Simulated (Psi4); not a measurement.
# BNH3OF (SMILES NB(O)F) at BLYP/6-311+G(d,p), part 2 of 2

Psi4 1.11. The steps go on from the part before.

## Step 3: The doublet cation

The input, bfh3no.xyz:

```xyz
7
BFH3NO
N     -0.531800     0.753400    -0.032100
B      0.039300    -0.505700    -0.288800
O      1.106300    -1.044300     0.367000
F     -0.494800    -1.258200    -1.256300
H     -1.320400     1.081700    -0.559700
H     -0.210100     1.394300     0.668500
H      1.472700    -0.489200     1.055700
```

The input, job.py:

```python
import psi4

psi4.set_memory(2200000000)
psi4.set_num_threads(1)
psi4.core.set_output_file('run.log', False)

with open('bfh3no.xyz') as f:
    atoms = ''.join(f.readlines()[2:])
mol = psi4.geometry('1 2\n' + atoms + 'symmetry c1')

options = {'basis': '6-311+G**', 'reference': 'uks', 'puream': True, 'e_convergence': 1e-09, 'd_convergence': 1e-08, 'scf_type': 'pk', 'dft_radial_points': 99, 'dft_spherical_points': 590, 'maxiter': 100}
psi4.set_options(options)

e = psi4.gradient("blyp", molecule=mol)
print('gradient / Eh bohr^-1')
print(e.np.round(6))
for k, v in sorted(psi4.core.scalar_variables().items()):
    print(f'{k:45s} {v:18.10f}')
```

Run with:

```bash
$ python job.py
```

run.log:

```text
gradient() will perform analytic gradient computation.

   => Loading Basis Set <=

    Name: 6-311+G**
    Role: ORBITAL
    Keyword: BASIS

         ---------------------------------------------------------
                                   SCF
                              UKS Reference
                        1 Threads,   2098 MiB Core
         ---------------------------------------------------------

  ==> Geometry <==

    Molecular point group: c1
    Full point group: C1

    Geometry (in Angstrom), charge = 1, multiplicity = 2:

       Center              X                  Y                   Z               Mass
    ------------   -----------------  -----------------  -----------------  -----------------
         N           -0.551193286845     1.286842245732     0.292399486721    14.003074004430
         B            0.019906713155     0.027742245732     0.035699486721    11.009305360000
         O            1.086906713155    -0.510857754268     0.691499486721    15.994914619570
         F           -0.514193286845    -0.724757754268    -0.931800513279    18.998403162730
         H           -1.339793286845     1.615142245732    -0.235200513279     1.007825032230
         H           -0.229493286845     1.927742245732     0.992999486721     1.007825032230
         H            1.453306713155     0.044242245732     1.380199486721     1.007825032230

  Running in c1 symmetry.

  Rotational constants: A =      0.33147  B =      0.31591  C =      0.16175 [cm^-1]
  Rotational constants: A =   9937.23130  B =   9470.64546  C =   4849.16493 [MHz]
  Nuclear repulsion =  114.658705407158465

  Charge       = 1
  Multiplicity = 2
  Electrons    = 31
  Nalpha       = 16
  Nbeta        = 15

  ==> Algorithm <==

  SCF Algorithm Type is PK.
  DIIS enabled.
  MOM disabled.
  Fractional occupation disabled.
  Guess Type is SAD.
  Energy threshold   = 1.00e-09
  Density threshold  = 1.00e-08
  Integral threshold = 1.00e-12

  ==> Primary Basis <==

  Basis Set: 6-311+G**
    Blend: 6-311+G**
    Number of shells: 52
    Number of basis functions: 106
    Number of Cartesian functions: 110
    Spherical Harmonics?: true
    Max angular momentum: 2

  ==> DFT Potential <==

   => LibXC <=

    Version 7.1.2

   => Composite Functional: BLYP <=

    BLYP GGA Exchange-Correlation Functional

    Deriv               =              1
    GGA                 =           TRUE
    Meta                =          FALSE

    Exchange Hybrid     =          FALSE
    MP2 Hybrid          =          FALSE

   => Exchange Functionals <=

    1.0000     XC_GGA_X_B88

   => Correlation Functionals <=

    1.0000     XC_GGA_C_LYP

   => LibXC Density Thresholds  <==

    XC_GGA_C_LYP:  1.00E-14
    XC_GGA_X_B88:  1.00E-15

   => Molecular Quadrature <=

    Radial Scheme          =       TREUTLER
    Pruning Scheme         =           NONE
    Nuclear Scheme         =       TREUTLER

    Blocking Scheme        =         OCTREE
    BS radius alpha        =              1
    Pruning alpha          =              1
    Radial Points          =             99
    Spherical Points       =            590
    Total Points           =         393420
    Total Blocks           =           2841
    Max Points             =            256
    Max Functions          =            106
    Weights Tolerance      =       1.00E-15

  ==> Integral Setup <==

  Using in-core PK algorithm.
   Calculation information:
      Number of atoms:                   7
      Number of AO shells:              52
      Number of primitives:             94
      Number of atomic orbitals:       110
      Number of basis functions:       106

      Integral cutoff                 1.00e-12
      Number of threads:                 1

  Performing in-core PK
  Using 32165912 doubles for integral storage.
  We computed 881760 shell quartets total.
  Whereas there are 950131 unique shell quartets.

  ==> DiskJK: Disk-Based J/K Matrices <==

    J tasked:                  Yes
    K tasked:                   No
    wK tasked:                  No
    Memory [MiB]:              963
    Schwarz Cutoff:          1E-12

  Cached 50.0% of DFT collocation blocks in 0.485 [GiB].

  Minimum eigenvalue in the overlap matrix is 7.3212721594E-04.
  Reciprocal condition number of the overlap matrix is 9.1274687104E-05.
    Using symmetric orthogonalization.

  ==> Pre-Iterations <==

  SCF Guess: Superposition of Atomic Densities via on-the-fly atomic UHF (no occupation information).

   -------------------------
    Irrep   Nso     Nmo
   -------------------------
     A        106     106
   -------------------------
    Total     106     106
   -------------------------

  ==> Iterations <==

                        Total Energy        Delta E     RMS |[F,P]|

   @UKS iter SAD:  -256.02317075915516   -2.56023e+02   0.00000e+00
   @UKS iter   1:  -255.90408969860593    1.19081e-01   9.56029e-03 ADIIS/DIIS
   @UKS iter   2:  -254.61135578541686    1.29273e+00   1.78864e-02 ADIIS/DIIS
   @UKS iter   3:  -256.12616750904874   -1.51481e+00   5.51654e-03 ADIIS/DIIS
   @UKS iter   4:  -256.09856566656612    2.76018e-02   5.54614e-03 ADIIS/DIIS
   @UKS iter   5:  -256.26439847571214   -1.65833e-01   1.88528e-03 ADIIS/DIIS
   @UKS iter   6:  -256.28102605705089   -1.66276e-02   9.90446e-04 ADIIS/DIIS
   @UKS iter   7:  -256.28355536904650   -2.52931e-03   5.72739e-04 ADIIS/DIIS
   @UKS iter   8:  -256.28554446087861   -1.98909e-03   2.15185e-05 DIIS
   @UKS iter   9:  -256.28553744832834    7.01255e-06   4.00908e-05 DIIS
   @UKS iter  10:  -256.28554714484557   -9.69652e-06   7.76552e-06 DIIS
   @UKS iter  11:  -256.28554749763464   -3.52789e-07   1.73639e-06 DIIS
   @UKS iter  12:  -256.28554751691036   -1.92757e-08   6.03157e-07 DIIS
   @UKS iter  13:  -256.28554751874782   -1.83746e-09   2.39778e-07 DIIS
   @UKS iter  14:  -256.28554751910025   -3.52429e-10   6.67904e-08 DIIS
   @UKS iter  15:  -256.28554751912770   -2.74554e-11   4.46388e-09 DIIS
  Energy and wave function converged.

  ==> Post-Iterations <==

   Electrons on quadrature grid:
      Nalpha   =   16.0000001425 ; deviation = 1.425e-07
      Nbeta    =   15.0000001011 ; deviation = 1.011e-07
      Ntotal   =   31.0000002435 ; deviation = 2.435e-07

   @Spin Contamination Metric:   5.278911858E-03
   @S^2 Expected:                7.500000000E-01
   @S^2 Observed:                7.552789119E-01
   @S   Expected:                5.000000000E-01
   @S   Observed:                5.000000000E-01

    Orbital Energies [Eh]
    ---------------------

    Alpha Occupied:

       1A    -24.500055     2A    -19.081003     3A    -14.372845
       4A     -6.874859     5A     -1.323241     6A     -1.225498
       7A     -1.138301     8A     -0.795445     9A     -0.791593
      10A     -0.773208    11A     -0.667792    12A     -0.656679
      13A     -0.598980    14A     -0.589222    15A     -0.574712
      16A     -0.572800

    Alpha Virtual:

      17A     -0.245927    18A     -0.224310    19A     -0.189596
      20A     -0.169785    21A     -0.141110    22A     -0.127619
      23A     -0.099607    24A     -0.079982    25A     -0.067922
      26A     -0.053086    27A     -0.043112    28A     -0.035485
      29A      0.003281    30A      0.008409    31A      0.023350
      32A      0.054677    33A      0.069676    34A      0.089767
      35A      0.103100    36A      0.132698    37A      0.148867
      38A      0.166036    39A      0.182918    40A      0.192695
      41A      0.226807    42A      0.274833    43A      0.289408
      44A      0.308379    45A      0.351647    46A      0.390258
      47A      0.458574    48A      0.460707    49A      0.573392
      50A      0.602589    51A      0.633057    52A      0.729067
      53A      0.736225    54A      0.769741    55A      0.835763
      56A      0.850462    57A      0.900745    58A      1.012497
      59A      1.057814    60A      1.076174    61A      1.095464
      62A      1.116921    63A      1.120829    64A      1.255043
      65A      1.292713    66A      1.303730    67A      1.387299
      68A      1.438807    69A      1.526629    70A      1.640711
      71A      1.689169    72A      1.735055    73A      1.809569
      74A      1.990956    75A      2.010940    76A      2.030134
      77A      2.079153    78A      2.166336    79A      2.260305
      80A      2.431767    81A      2.447236    82A      2.637836
      83A      2.666514    84A      2.698190    85A      2.769181
      86A      3.009735    87A      3.164609    88A      3.331470
      89A      3.426813    90A      3.497584    91A      3.529680
      92A      3.665132    93A      3.822653    94A      4.114137
      95A      4.305407    96A      4.328488    97A      4.519179
      98A      4.891562    99A      5.167839   100A      5.917200
     101A      5.985541   102A      6.139361   103A     14.173043
     104A     34.879225   105A     49.130840   106A     66.046037

    Beta Occupied:

       1A    -24.499690     2A    -19.074230     3A    -14.359195
       4A     -6.875774     5A     -1.322154     6A     -1.211498
       7A     -1.107654     8A     -0.788561     9A     -0.782309
      10A     -0.765501    11A     -0.666496    12A     -0.632363
      13A     -0.591297    14A     -0.571365    15A     -0.557236

    Beta Virtual:

      16A     -0.527442    17A     -0.241493    18A     -0.214604
      19A     -0.186153    20A     -0.167163    21A     -0.140036
      22A     -0.122876    23A     -0.098766    24A     -0.078234
      25A     -0.064966    26A     -0.045401    27A     -0.042042
      28A     -0.034763    29A      0.006771    30A      0.013822
      31A      0.024061    32A      0.056040    33A      0.071249
      34A      0.090182    35A      0.106098    36A      0.133457
      37A      0.151217    38A      0.167656    39A      0.182000
      40A      0.193131    41A      0.228369    42A      0.278273
      43A      0.290378    44A      0.315767    45A      0.352522
      46A      0.391474    47A      0.465330    48A      0.501133
      49A      0.584195    50A      0.604571    51A      0.639098
      52A      0.737724    53A      0.753529    54A      0.782079
      55A      0.843668    56A      0.861375    57A      0.900406
      58A      1.014783    59A      1.060873    60A      1.079212
      61A      1.099216    62A      1.117574    63A      1.124819
      64A      1.257325    65A      1.296958    66A      1.312546
      67A      1.394733    68A      1.441678    69A      1.527241
      70A      1.641849    71A      1.703386    72A      1.746118
      73A      1.812382    74A      2.030742    75A      2.034814
      76A      2.055570    77A      2.086809    78A      2.174085
      79A      2.263988    80A      2.433047    81A      2.455791
      82A      2.664298    83A      2.688631    84A      2.705621
      85A      2.792064    86A      3.024070    87A      3.173203
      88A      3.402105    89A      3.433581    90A      3.503626
      91A      3.534123    92A      3.666650    93A      3.825016
      94A      4.119444    95A      4.313653    96A      4.346076
      97A      4.552950    98A      4.898420    99A      5.174873
     100A      5.919110   101A      5.985861   102A      6.139954
     103A     14.172129   104A     34.896755   105A     49.139126
     106A     66.046473

    Final Occupation by Irrep:
              A
    DOCC [    15 ]
    SOCC [     1 ]
    NA   [    16 ]
    NB   [    15 ]

  @UKS Final Energy:  -256.28554751912770

   => Energetics <=

    Nuclear Repulsion Energy =            114.6587054071584646
    One-Electron Energy =                -571.3280217384763091
    Two-Electron Energy =                 231.2940945289049921
    DFT Exchange-Correlation Energy =     -30.9103257167148477
    Empirical Dispersion Energy =           0.0000000000000000
    VV10 Nonlocal Energy =                  0.0000000000000000
    Total Energy =                       -256.2855475191277037

  UHF NO Occupations:
  HONO-2 :   14  A 1.9995926
  HONO-1 :   15  A 1.9980830
  HONO-0 :   16  A 1.0000000
  LUNO+0 :   17  A 0.0019170
  LUNO+1 :   18  A 0.0004074
  LUNO+2 :   19  A 0.0001303
  LUNO+3 :   20  A 0.0000988

Computation Completed

Properties will be evaluated at   0.000000,   0.000000,   0.000000 [a0]

Properties computed using the SCF density matrix

 Multipole Moments:

 ------------------------------------------------------------------------------------
     Multipole            Electronic (a.u.)      Nuclear  (a.u.)        Total (a.u.)
 ------------------------------------------------------------------------------------

 L = 1.  Multiply by 2.5417464519 to convert [e a0] to [Debye]
 Dipole X            :         -0.5172148            0.3641782           -0.1530365
 Dipole Y            :         -1.5866437            4.0138763            2.4272326
 Dipole Z            :         -1.4748312            2.8517547            1.3769234
 Magnitude           :                                                    2.7947802

 ------------------------------------------------------------------------------------

	total time  =         37 seconds =       0.62 minutes

         ------------------------------------------------------------
                                   SCF GRAD
         ------------------------------------------------------------

  ==> Geometry <==

    Molecular point group: c1
    Full point group: C1

    Geometry (in Angstrom), charge = 1, multiplicity = 2:

       Center              X                  Y                   Z               Mass
    ------------   -----------------  -----------------  -----------------  -----------------
         N           -0.551193286845     1.286842245732     0.292399486721    14.003074004430
         B            0.019906713155     0.027742245732     0.035699486721    11.009305360000
         O            1.086906713155    -0.510857754268     0.691499486721    15.994914619570
         F           -0.514193286845    -0.724757754268    -0.931800513279    18.998403162730
         H           -1.339793286845     1.615142245732    -0.235200513279     1.007825032230
         H           -0.229493286845     1.927742245732     0.992999486721     1.007825032230
         H            1.453306713155     0.044242245732     1.380199486721     1.007825032230

  Nuclear repulsion =  114.658705407158465

  ==> Basis Set <==

  Basis Set: 6-311+G**
    Blend: 6-311+G**
    Number of shells: 52
    Number of basis functions: 106
    Number of Cartesian functions: 110
    Spherical Harmonics?: true
    Max angular momentum: 2

  ==> DirectJKGrad: Integral-Direct SCF Gradients <==

    Gradient:                    1
    J tasked:                  Yes
    K tasked:                   No
    wK tasked:                  No
    Integrals threads:           1
    Schwarz Cutoff:          1E-12

  ==> DFT Potential <==

   => LibXC <=

    Version 7.1.2

   => Composite Functional: BLYP <=

    BLYP GGA Exchange-Correlation Functional

    Deriv               =              1
    GGA                 =           TRUE
    Meta                =          FALSE

    Exchange Hybrid     =          FALSE
    MP2 Hybrid          =          FALSE

   => Exchange Functionals <=

    1.0000     XC_GGA_X_B88

   => Correlation Functionals <=

    1.0000     XC_GGA_C_LYP

   => LibXC Density Thresholds  <==

    XC_GGA_C_LYP:  1.00E-14
    XC_GGA_X_B88:  1.00E-15

   => Molecular Quadrature <=

    Radial Scheme          =       TREUTLER
    Pruning Scheme         =           NONE
    Nuclear Scheme         =       TREUTLER

    Blocking Scheme        =         OCTREE
    BS radius alpha        =              1
    Pruning alpha          =              1
    Radial Points          =             99
    Spherical Points       =            590
    Total Points           =         393420
    Total Blocks           =           2841
    Max Points             =            256
    Max Functions          =            106
    Weights Tolerance      =       1.00E-15

  -Total Gradient:
     Atom            X                  Y                   Z
    ------   -----------------  -----------------  -----------------
       1        0.004844144025    -0.020131090885    -0.008104694680
       2       -0.010123645109     0.065326459473     0.031444234975
       3        0.005891023501    -0.000885435710     0.004932905861
       4        0.001710044500    -0.011349306530    -0.005493725344
       5        0.019652666680    -0.008221060724     0.013140070555
       6       -0.006190751083    -0.016946139238    -0.016358732932
       7       -0.015776138191    -0.007821443107    -0.019570586395

	total time  =          8 seconds =       0.13 minutes
```

Standard output:

```text
gradient / Eh bohr^-1
[[ 0.004844 -0.020131 -0.008105]
 [-0.010124  0.065326  0.031444]
 [ 0.005891 -0.000885  0.004933]
 [ 0.00171  -0.011349 -0.005494]
 [ 0.019653 -0.008221  0.01314 ]
 [-0.006191 -0.016946 -0.016359]
 [-0.015776 -0.007821 -0.019571]]
CURRENT ENERGY                                   -256.2855475191
CURRENT REFERENCE ENERGY                         -256.2855475191
DD SOLVATION ENERGY                                 0.0000000000
DFT FUNCTIONAL TOTAL ENERGY                      -256.2855475191
DFT TOTAL ENERGY                                 -256.2855475191
DFT VV10 ENERGY                                     0.0000000000
DFT XC ENERGY                                     -30.9103257167
GRID ELECTRONS ALPHA                               16.0000001425
GRID ELECTRONS BETA                                15.0000001011
GRID ELECTRONS TOTAL                               31.0000002435
NUCLEAR REPULSION ENERGY                          114.6587054072
ONE-ELECTRON ENERGY                              -571.3280217385
PCM POLARIZATION ENERGY                             0.0000000000
PE ENERGY                                           0.0000000000
SCF ITERATION ENERGY                             -256.2855475191
SCF ITERATIONS                                     15.0000000000
SCF TOTAL ENERGY                                 -256.2855475191
TWO-ELECTRON ENERGY                               231.2940945289
XC GRID RADIAL POINTS                              99.0000000000
XC GRID SPHERICAL POINTS                          590.0000000000
XC GRID TOTAL POINTS                           393420.0000000000
```

Run time: 46 s. Hardware: 1 thread of AMD EPYC 7R43 (Zen 3), shared host; peak memory 0.97 GiB.

## Step 4: Results

The summary covers parts 1 to 2.

Level: BLYP/6-311+G**.

```
                                          quantity          value
                      singlet BNH3OF: total energy  -256.67093 Eh
                     singlet BNH3OF: dipole moment         3.68 D
                       singlet BNH3OF: HOMO energy       -6.60 eV
                       singlet BNH3OF: LUMO energy       -1.07 eV
                     singlet BNH3OF: HOMO–LUMO gap        5.53 eV
          singlet BNH3OF: largest force on an atom     1.033 eV/Å
                      doublet cation: total energy  -256.28555 Eh
doublet cation: HOMO energy (highest over α and β)      -15.16 eV
 doublet cation: LUMO energy (lowest over α and β)      -14.35 eV
                              doublet cation: ⟨S²⟩          0.755
          doublet cation: largest force on an atom     3.764 eV/Å
vertical ionisation energy (to the doublet cation)      10.487 eV
```

In words: Removing an electron at fixed nuclei costs 10.49 eV (1012 kJ/mol). The largest force (singlet BNH3OF) is 1.03 eV/Å: the shape isn't a stationary point for this species at this level. −ε(HOMO) before ionisation, 6.60 eV, is 3.89 eV below this ionisation energy.
